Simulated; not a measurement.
**SrHfN2: the cell at several levels of theory**

Aim: relax SrHfN2, ordered on the rocksalt lattice (R-3m) with 4 atoms a cell with PBE, r2SCAN and PBEsol and see how far the functionals disagree on the cell. This is a trial cell built on a prototype, not taken from a measured structure, and it needn't be the compound's ground state.

Code: an electronic-structure code. PAW datasets, plane waves, zero pressure. The structure was generated, not taken from experiment, and needn't be the ground state; spin polarisation is off.

## 1. The cell

This is the cell as the run starts from it, not yet at rest; its lengths are not the crystal's.

The symmetry is R-3m (No. 166, trigonal); conventional cell a = 3.613 Å, c = 17.700 Å, 16.67 Å³ an atom. Around Sr lie 6 N at 2.55 Å; around Hf lie 6 N at 2.55 Å; around N lie 3 Sr at 2.55 Å and 3 Hf at 2.55 Å.

As a file:

Space group R-3m:H (No. 166). a = 3.613 Å, b = 3.613 Å, c = 17.700 Å, α = 90.00°, β = 90.00°, γ = 120.00°
| atom | site | symmetry | x | y | z |
| --- | --- | --- | --- | --- | --- |
| Sr | 3a | -3m | 0.0000 | 0.0000 | 0.0000 |
| Hf | 3b | -3m | 0.3333 | 0.6667 | 0.1667 |
| N | 6c | 3m | 0.0000 | 0.0000 | 0.2500 |

## 2. Relaxing with PBE

input.yaml reads:

```yaml
crystal:
  lattice:
    - [1.8065061515, 1.0429868129, 5.9000243846]
    - [-1.8065061515, 1.0429868129, 5.9000243846]
    - [0.0, -2.0859736258, 5.9000243846]
  atoms:
    - { symbol: Sr, position: [1.0, 0.0, 0.0] }
    - { symbol: Hf, position: [0.5, 0.5, 0.5] }
    - { symbol: "N", position: [0.25, 0.25, 0.25] }
    - { symbol: "N", position: [0.75, 0.75, 0.75] }
kpoints:
  mp_grid: { grid: [8, 8, 8] }
hamiltonian:
  xc: pbe
scf:
  occupations: { method: fermi_dirac, width: 0.02 }
relax:
  f_tol: 0.005
  cell: {}
```

Launch:

```
$ dft run input.yaml --threads 2 --pin off --max-ram 2211MiB --backend cpu --events-out ev --progress --plain --runs-dir out
```

The log of the run:

```text
Warning: RAYON_NUM_THREADS=2 ignored (pool sized by the plan → 2); use --threads N
basis.fft_grid_basis auto: the FFT boxes are laid along the combinations [[1, 0, -1], [0, 1, -1], [0, 0, 1]] of the cell's own vectors, 3.613, 3.613 and 6.258 Å long. The dense box has 25×25×45 points. Along the cell's own vectors, as sized, it would have 45×45×45, 3.24 times as many. Of the 12 symmetry operations that the crystal satisfies within crystal.symmetry.tolerance (time reversal apart; of a slab, those that keep its plane) the dense box along the cell's own vectors carries 12, and the one as laid loses 8 of those. basis.fft_grid_basis: typed keeps the cell's own vectors: state it where this run's energies or levels are differenced outside the engine with another run's, or held beside a run that keeps those vectors.
Engine: dft, aarch64-unknown-linux-gnu
Pseudopotentials: kind: paw
Pseudopotential: Sr, paw, valence charge 10, recommended cutoff 420 eV (normal), Sr.paw
Pseudopotential: Hf, paw, valence charge 26, recommended cutoff 420 eV (normal), Hf.paw
Pseudopotential: N, paw, valence charge 5, recommended cutoff 420 eV (normal), N.paw
Functional definition: PBE
  parameter kappa = 0.804
  parameter beta = 0.06672455060314922
  exchange = pbe_x(kappa = kappa, mu = beta*pi^2/3)
  correlation = pbe_c(beta = beta)
Crystal: 4 atoms, lattice volume = 66.700 Å³
Basis set: ecut = 420 eV, 1297 PW (Γ), FFT grids on a1−a3, a2−a3, a3, exchange–correlation on 50×50×90 points (8 copies of the dense FFT grid, shifted against one another)
Bands: 28, of which v1, the nominal top of the filled ones, is band 23 counted from 1 (22 counted from 0)
Symmetry: 12 space group operations
Space group: R-3m (ITA 166), of the structure as read, at distance tolerance 4.1e-5 Å
k-points: 65 of 512
Non-local potential: Sr, projectors of the file, l = 0: 3, l = 1: 2, l = 2: 2
Non-local potential: Hf, projectors of the file, l = 0: 3, l = 1: 2, l = 2: 2, l = 3: 3
Non-local potential: N, projectors of the file, l = 0: 2, l = 1: 2, l = 2: 1
PAW form: soft (Blöchl's): semilocal exchange-correlation on the pseudo side does not see the compensation charge
PAW one-centre angular grid: Sr, 110 points (default); XC on 64 Gauss nodes
PAW one-centre angular grid: Hf, 590 points (default); XC on 64 Gauss nodes
PAW one-centre angular grid: N, 110 points (default); XC on 64 Gauss nodes
Initial density: superposition of atomic densities (neutral atoms: chi_scale 0, normalization atom), corrected by the library's trained network
Initial wavefunctions: pseudopotential atomic-orbital guess
Functional: x = pbe(κ = 0.804, μ = 0.2195149727645171), c = pbe(β = 0.06672455060314922)
SCF iter   1: F=—  HF=-20036.927956 eV  |F-HF|=—  |Δ(HF+E_count)|=         —  Δρ=2.06e-3  dr2=6.41e-3  ethr=1.77e-3  ⟨swp⟩=7.4  Hψ=8726  notcnv=0
preconditioner: auto → Resta (q_TF=auto, 2.564 Å⁻¹)  ε∞=5.5  [insulator: Δε(μ)=0.276 eV  Ē_g=12.891 eV  σ=0.020 eV  W_gap=1.00  n_scr=22 (ndim 8)  ℏωp=27.3 eV  f_vac=0.000  D(μ)=0.00/eV (n_scr^D=0)  ε∞_Penn≈5.5]
SCF iter   2: F=—  HF=-20036.929845 eV  |F-HF|=—  |Δ(HF+E_count)|=   1.89e-3  Δρ=1.18e-3  dr2=2.55e-3  ethr=1.39e-5  ⟨swp⟩=2.7  Hψ=3567  notcnv=0  defer=27
SCF iter   3: F=—  HF=-20036.929640 eV  |F-HF|=—  |Δ(HF+E_count)|=   2.05e-4  Δρ=3.60e-4  dr2=2.09e-4  ethr=5.53e-6  ⟨swp⟩=2.2  Hψ=3010  notcnv=0  defer=28
SCF iter   4: F=—  HF=-20036.929487 eV  |F-HF|=—  |Δ(HF+E_count)|=   1.53e-4  Δρ=1.83e-4  dr2=6.26e-5  ethr=4.53e-7  ⟨swp⟩=2.0  Hψ=3212  notcnv=0  defer=27
SCF iter   5: F=—  HF=-20036.929481 eV  |F-HF|=—  |Δ(HF+E_count)|=   6.00e-6  Δρ=7.10e-5  dr2=3.86e-6  ethr=1.36e-7  ⟨swp⟩=2.0  Hψ=2158  notcnv=0  defer=32
SCF iter   6: F=—  HF=-20036.929482 eV  |F-HF|=—  |Δ(HF+E_count)|=   7.49e-7  Δρ=1.33e-5  dr2=2.15e-7  ethr=8.40e-9  ⟨swp⟩=2.0  Hψ=2753  notcnv=0  defer=32
SCF iter   7: F=-20036.929482 eV  HF=-20036.929482 eV  |F-HF|=2.52e-9  |Δ(HF+E_count)|=   2.76e-9  Δρ=3.48e-6  dr2=1.04e-8  ethr=2.17e-10  ⟨swp⟩=5.0  Hψ=7047  notcnv=0
SCF 1 converged in 7 iterations: F = -20036.929482 eV  dr2 = 1.04e-8
relax step   1: F+E_penalty+E_count = -20036.92948183 eV  Δ(F+E_penalty+E_count) = +0.000e0 eV  max|allowed force component| = 3.880e0 eV/Å  Δτ_max = 0.0000 Å  P = -16.361 GPa  Ω = 66.700 Å³  (7 SCF iters, dr2 threshold 1.00e-7 eV, accepted)
Crystal: 4 atoms, lattice volume = 62.535 Å³
Basis set: ecut = 420 eV, 1219 PW (Γ), FFT grids on a1−a3, a2−a3, a3, exchange–correlation on 50×50×90 points (8 copies of the dense FFT grid, shifted against one another)
Initial density: handed on by an earlier stage of this run
Initial wavefunctions: those handed on with the density
iter 1 solved again at ethr=4.82e-4 eV; its pass at ethr=3.10e-3 eV (dr2=2.22e-1 eV) is discarded
SCF iter   1: F=—  HF=-20038.493320 eV  |F-HF|=—  |Δ(HF+E_count)|=         —  Δρ=1.98e-2  dr2=2.28e-1  ethr=4.82e-4  ⟨swp⟩=1.2  Hψ=10487  notcnv=0
preconditioner: auto → Resta (q_TF=auto, 2.592 Å⁻¹)  ε∞=5.5  [insulator: Δε(μ)=0.601 eV  Ē_g=13.320 eV  σ=0.020 eV  W_gap=1.00  n_scr=22 (ndim 8)  ℏωp=28.2 eV  f_vac=0.000  D(μ)=0.00/eV (n_scr^D=0)  ε∞_Penn≈5.5]
SCF iter   2: F=—  HF=-20038.451693 eV  |F-HF|=—  |Δ(HF+E_count)|=   4.16e-2  Δρ=7.17e-3  dr2=3.12e-2  ethr=4.82e-4  ⟨swp⟩=2.5  Hψ=2892  notcnv=0  defer=1
SCF iter   3: F=—  HF=-20038.448978 eV  |F-HF|=—  |Δ(HF+E_count)|=   2.72e-3  Δρ=3.39e-3  dr2=5.92e-3  ethr=6.78e-5  ⟨swp⟩=2.2  Hψ=2555  notcnv=0  defer=1
SCF iter   4: F=—  HF=-20038.449556 eV  |F-HF|=—  |Δ(HF+E_count)|=   5.78e-4  Δρ=1.03e-3  dr2=6.84e-4  ethr=1.29e-5  ⟨swp⟩=2.3  Hψ=3131  notcnv=0  defer=1
SCF iter   5: F=—  HF=-20038.449298 eV  |F-HF|=—  |Δ(HF+E_count)|=   2.58e-4  Δρ=4.54e-4  dr2=1.02e-4  ethr=1.49e-6  ⟨swp⟩=2.0  Hψ=3206  notcnv=0  defer=1
SCF iter   6: F=—  HF=-20038.449340 eV  |F-HF|=—  |Δ(HF+E_count)|=   4.21e-5  Δρ=9.37e-5  dr2=7.07e-6  ethr=2.21e-7  ⟨swp⟩=2.0  Hψ=3286  notcnv=0  defer=1
SCF iter   7: F=-20038.449343 eV  HF=-20038.449342 eV  |F-HF|=5.93e-8  |Δ(HF+E_count)|=   2.46e-6  Δρ=1.54e-5  dr2=1.16e-7  ethr=8.70e-10  ⟨swp⟩=4.0  Hψ=8814  notcnv=0
SCF 2 converged in 7 iterations: F = -20038.449343 eV  dr2 = 1.16e-7
relax step   2: F+E_penalty+E_count = -20038.44934253 eV  Δ(F+E_penalty+E_count) = -1.520e0 eV  max|allowed force component| = 1.723e0 eV/Å  Δτ_max = 0.1950 Å  P = -11.491 GPa  Ω = 62.535 Å³  energy of the carried Pulay correction = +7.571e-3 eV  (7 SCF iters, dr2 threshold 4.00e-7 eV, accepted)
Crystal: 4 atoms, lattice volume = 57.452 Å³
Basis set: ecut = 420 eV, 1117 PW (Γ), FFT grids on a1−a3, a2−a3, a3, exchange–correlation on 50×50×90 points (8 copies of the dense FFT grid, shifted against one another)
iter 1 solved again at ethr=4.63e-4 eV; its pass at ethr=3.10e-3 eV (dr2=2.13e-1 eV) is discarded
SCF iter   1: F=—  HF=-20038.987935 eV  |F-HF|=—  |Δ(HF+E_count)|=         —  Δρ=1.60e-2  dr2=2.13e-1  ethr=4.63e-4  ⟨swp⟩=1.6  Hψ=12790  notcnv=0
preconditioner: auto → Resta (q_TF=auto, 2.629 Å⁻¹)  ε∞=4.7  [insulator: Δε(μ)=0.565 eV  Ē_g=16.480 eV  σ=0.020 eV  W_gap=1.00  n_scr=22 (ndim 8)  ℏωp=31.7 eV  f_vac=0.000  D(μ)=0.00/eV (n_scr^D=0)  ε∞_Penn≈4.7]
SCF iter   2: F=—  HF=-20038.948255 eV  |F-HF|=—  |Δ(HF+E_count)|=   3.97e-2  Δρ=5.18e-3  dr2=2.11e-2  ethr=4.62e-4  ⟨swp⟩=2.6  Hψ=3194  notcnv=0
SCF iter   3: F=—  HF=-20038.946035 eV  |F-HF|=—  |Δ(HF+E_count)|=   2.22e-3  Δρ=2.32e-3  dr2=3.92e-3  ethr=4.59e-5  ⟨swp⟩=2.9  Hψ=2905  notcnv=0
SCF iter   4: F=—  HF=-20038.946086 eV  |F-HF|=—  |Δ(HF+E_count)|=   5.07e-5  Δρ=7.73e-4  dr2=2.88e-4  ethr=8.53e-6  ⟨swp⟩=2.2  Hψ=3455  notcnv=0
SCF iter   5: F=—  HF=-20038.945981 eV  |F-HF|=—  |Δ(HF+E_count)|=   1.05e-4  Δρ=4.48e-4  dr2=1.10e-4  ethr=6.25e-7  ⟨swp⟩=2.0  Hψ=3229  notcnv=0
SCF iter   6: F=—  HF=-20038.946020 eV  |F-HF|=—  |Δ(HF+E_count)|=   3.84e-5  Δρ=1.13e-4  dr2=8.34e-6  ethr=2.40e-7  ⟨swp⟩=2.0  Hψ=2897  notcnv=0
SCF iter   7: F=-20038.946023 eV  HF=-20038.946023 eV  |F-HF|=7.28e-8  |Δ(HF+E_count)|=   3.42e-6  Δρ=2.23e-5  dr2=2.43e-7  ethr=8.70e-10  ⟨swp⟩=4.9  Hψ=10427  notcnv=0
SCF 3 converged in 7 iterations: F = -20038.946023 eV  dr2 = 2.43e-7
relax step   3: F+E_penalty+E_count = -20038.94602304 eV  Δ(F+E_penalty+E_count) = -4.967e-1 eV  max|allowed force component| = 4.513e-1 eV/Å  Δτ_max = 0.1293 Å  P = +2.032 GPa  Ω = 57.452 Å³  energy of the carried Pulay correction = +1.750e-2 eV  (7 SCF iters, dr2 threshold 4.00e-7 eV, accepted)
[... 11 lines left out ...]
relax step   4: F+E_penalty+E_count = -20038.95718946 eV  Δ(F+E_penalty+E_count) = -1.117e-2 eV  max|allowed force component| = 1.390e-1 eV/Å  Δτ_max = 0.0308 Å  P = -0.122 GPa  Ω = 57.898 Å³  energy of the carried Pulay correction = +1.660e-2 eV  (6 SCF iters, dr2 threshold 4.00e-7 eV, accepted)
[... 8 lines left out ...]
relax step   5: F+E_penalty+E_count = -20038.95827630 eV  Δ(F+E_penalty+E_count) = -1.087e-3 eV  max|allowed force component| = 1.477e-3 eV/Å  Δτ_max = 0.0081 Å  P = -0.059 GPa  Ω = 57.955 Å³  energy of the carried Pulay correction = +1.648e-2 eV  (4 SCF iters, dr2 threshold 4.00e-7 eV, accepted)
[... 8 lines left out ...]
relax step   6: F+E_penalty+E_count = -20038.95833598 eV  Δ(F+E_penalty+E_count) = -5.968e-5 eV  max|allowed force component| = 1.320e-3 eV/Å  Δτ_max = 0.0002 Å  P = -0.012 GPa  Ω = 57.936 Å³  energy of the carried Pulay correction = +1.652e-2 eV  (4 SCF iters, dr2 threshold 4.00e-8 eV, accepted)
[... 13 lines left out ...]
relax step   7: F+E_penalty+E_count = -20038.95057302 eV  Δ(F+E_penalty+E_count) = +7.763e-3 eV  max|allowed force component| = 5.684e-4 eV/Å  Δτ_max = 0.0000 Å  P = -0.219 GPa  Ω = 57.936 Å³  stress off target by 2.85e-1 GPa  SCF on the basis re-selected at this cell (its energy is not comparable with the rows above)  (8 SCF iters)
[... 9 lines left out ...]
relax step   8: F+E_penalty+E_count = -20038.95080013 eV  Δ(F+E_penalty+E_count) = -2.271e-4 eV  max|allowed force component| = 1.305e-4 eV/Å  Δτ_max = 0.0003 Å  P = -0.029 GPa  Ω = 57.864 Å³  energy of the carried Pulay correction = +1.544e-4 eV  (4 SCF iters, dr2 threshold 2.03e-7 eV, accepted)
[... 8 lines left out ...]
relax step   9: F+E_penalty+E_count = -20038.95081650 eV  Δ(F+E_penalty+E_count) = -1.636e-5 eV  max|allowed force component| = 1.652e-4 eV/Å  Δτ_max = 0.0000 Å  P = -0.010 GPa  Ω = 57.857 Å³  energy of the carried Pulay correction = +1.693e-4 eV  (4 SCF iters, dr2 threshold 7.04e-9 eV, accepted)
iter 1 solved again at ethr=2.36e-6 eV; its pass at ethr=3.10e-3 eV (dr2=1.08e-3 eV) is discarded
SCF iter   1: F=—  HF=-20038.950658 eV  |F-HF|=—  |Δ(HF+E_count)|=         —  Δρ=8.01e-6  dr2=1.45e-8  ethr=2.36e-6  ⟨swp⟩=3.1  Hψ=13647  notcnv=0
eigensolver tolerance schedule: the retry pair's looser diagonalisation over-reported the residual by 74958.53 of it (diagonalisation noise at an unbounded share of the residual, at the tolerance the schedule requests for it); recorded, not acted on — ethr = c·dr2/N_el stays at c = 1.0e-1
preconditioner: auto → Resta (q_TF=auto, 2.626 Å⁻¹)  ε∞=4.7  [insulator: Δε(μ)=0.319 eV  Ē_g=16.428 eV  σ=0.020 eV  W_gap=1.00  n_scr=22 (ndim 8)  ℏωp=31.6 eV  f_vac=0.000  D(μ)=0.00/eV (n_scr^D=0)  ε∞_Penn≈4.7]
SCF iter   2: F=—  HF=-20038.950661 eV  |F-HF|=—  |Δ(HF+E_count)|=   2.86e-6  Δρ=4.92e-6  dr2=1.12e-8  ethr=3.15e-11  ⟨swp⟩=4.0  Hψ=5729  notcnv=0
SCF iter   3: F=—  HF=-20038.950661 eV  |F-HF|=—  |Δ(HF+E_count)|=  2.26e-10  Δρ=2.86e-6  dr2=2.17e-9  ethr=2.44e-11  ⟨swp⟩=2.0  Hψ=2160  notcnv=0
SCF iter   4: F=—  HF=-20038.950661 eV  |F-HF|=—  |Δ(HF+E_count)|=   1.66e-9  Δρ=8.08e-7  dr2=3.01e-10  ethr=4.73e-12  ⟨swp⟩=2.0  Hψ=2765  notcnv=0
SCF iter   5: F=-20038.950661 eV  HF=-20038.950661 eV  |F-HF|=1.09e-11  |Δ(HF+E_count)|=  6.18e-11  Δρ=2.25e-7  dr2=1.46e-11  ethr=1.00e-12  ⟨swp⟩=3.8  Hψ=8430  notcnv=0
SCF 10 converged in 5 iterations: F = -20038.950661 eV  dr2 = 1.46e-11
relax step  10: F+E_penalty+E_count = -20038.95066133 eV  Δ(F+E_penalty+E_count) = +1.552e-4 eV  max|allowed force component| = 2.341e-4 eV/Å  Δτ_max = 0.0000 Å  P = -0.012 GPa  Ω = 57.857 Å³  stress off target by 1.88e-2 GPa  SCF on the basis re-selected at this cell (its energy is not comparable with the rows above)  (5 SCF iters)
basis re-selected at this cell: Δ(F+E_penalty+E_count) = +1.552e-4 eV, ΔP = -0.002 GPa vs the last step (what re-selecting the basis moved, of the pressure what is left beyond the Pulay correction that the steps carried, after the strain that the cell walked since its last selection, with what the two solves' SCF thresholds leave and, on support functions, any second-order correction that the steps lacked; it is no measure of the basis error at this ecutwfc). This SCF's stress stands 1.88e-2 GPa from its target on what of the cell is left free (relax.cell.stress_tol is 5.00e-2 GPa) and its largest allowed force component is 2.34e-4 eV/Å (relax.f_tol is 5.00e-3 eV/Å): within both
SCF converged after 5 iterations
Free energy (F): -20038.950661 eV
Harris-Foulkes:  -20038.950661 eV  (|F-HF|=1.09e-11)
Internal energy: -20038.950660 eV  (E = F + TS)
E sigma→0 (E₀):  -20038.950661 eV
Entropy (-TS):   -0.000001 eV (-0.000 meV/atom)
Fermi energy:    14.482589 eV
--- Per-component energies (eV) ---
  E_band       = -38.799969
  E_kinetic    = 928.462412
  E_local      = -7559.844576  (includes V_loc(G=0)·N_el)
  E_nonlocal   = -950.646275
  E_hartree    = 3390.017767
  E_xc         = -595.582890
  E_vxc        = -583.780972  (∫ρ·V_xc dr)
  E_paw        = -9875.232286  (= ΣΔE_a)
  E_vpaw       = 1346.973793  (= ΣTr[D̂ρ^β])
  E_aug_tail   = 0.000183  (compensation charges beyond the density's cutoff)
  E_ewald      = -5376.124995
  E_smearing   = -0.000001  (= −TS)
  E_closure    = -0.000000  (closes the sum)
  Σ components = -20038.950661   (vs F -20038.950661, Δ=0.00e0)
--- Forces (eV/Å), atoms counted from 1 ---
  atom   1  Sr     0.00000000     0.00000000     0.00000000
  atom   2  Hf     0.00000000     0.00000000     0.00000000
  atom   3  N      0.00000000    -0.00000000     0.00023406
  atom   4  N     -0.00000000     0.00000000    -0.00023406
  max |Σ_I F_I| component: 6.94e-18 eV/Å
--- Stress (GPa, compression-positive) ---
       -0.008641       0.000000       0.000000
        0.000000      -0.008641      -0.000000
        0.000000      -0.000000      -0.018762
  P = ⅓ Tr σ = -0.0120 GPa (-0.120 kbar)
--- Relaxed structure (8 steps of the walk, 8 accepted, 2 SCFs on fresh bases) ---
  F+E_penalty+E_count = -20038.95066133 eV   max|allowed force component| = 2.341e-4 eV/Å   (the final SCF, on the basis selected at the relaxed cell)
  cell:  # Å, volume = 57.8569 Å³
    - [1.679646305399055, 0.9697442465655045, 5.920099024163492]
    - [-1.679646305399055, 0.9697442465655045, 5.920099024163492]
    - [-1.459010256829838e-17, -1.939488493131009, 5.920099024163492]
  atoms:
    - { symbol: Sr, position: [1.0000000000000002, 1.1102230246251565e-16, 5.551115123125783e-17] }
    - { symbol: Hf, position: [0.5, 0.5, 0.5] }
    - { symbol: N, position: [0.2329926156704311, 0.2329926156704311, 0.2329926156704311] }
    - { symbol: N, position: [0.7670073843295688, 0.7670073843295688, 0.7670073843295688] }
```

It took 27 s on 2 threads of Arm Neoverse V2, shared host; peak memory 0.41 GiB.

The path of the relaxation:

| step | energy change (meV/atom) | largest force (eV/Å) | pressure (GPa) | volume (Å³/atom) |
| --- | --- | --- | --- | --- |
| 1 | 0.0 | 3.8798 | -16.36 | 16.675 |
| 2 | -380.0 | 1.7234 | -11.49 | 15.634 |
| 3 | -504.1 | 0.4513 | 2.03 | 14.363 |
| 4 | -506.9 | 0.1390 | -0.12 | 14.475 |
| 5 | -507.2 | 0.0015 | -0.06 | 14.489 |
| 6 | -507.2 | 0.0013 | -0.01 | 14.484 |
| 7 | -505.3 | 0.0006 | -0.22 | 14.484 |
| 8 | -505.3 | 0.0001 | -0.03 | 14.466 |
| 9 | -505.3 | 0.0002 | -0.01 | 14.464 |
| 10 | -505.3 | 0.0002 | -0.01 | 14.464 |

Step 7 solves the same cell on a plane-wave basis chosen anew, so the energy can jump there without a move.

The table lists every geometry solved, with passes on a fresh basis, whose energies don't compare exactly with the rows above.

|  | before | after | change |
| --- | --- | --- | --- |
| a (Å) | 3.613 | 3.359 | -7.02 % |
| c (Å) | 17.700 | 17.760 | +0.34 % |
| volume (Å³/atom) | 16.675 | 14.464 | -13.26 % |
| shortest distance (Å) | 2.555 | 2.269 | -11.18 % |
| space group | R-3m | R-3m | same |

(Part 1 of 3 ends here.)
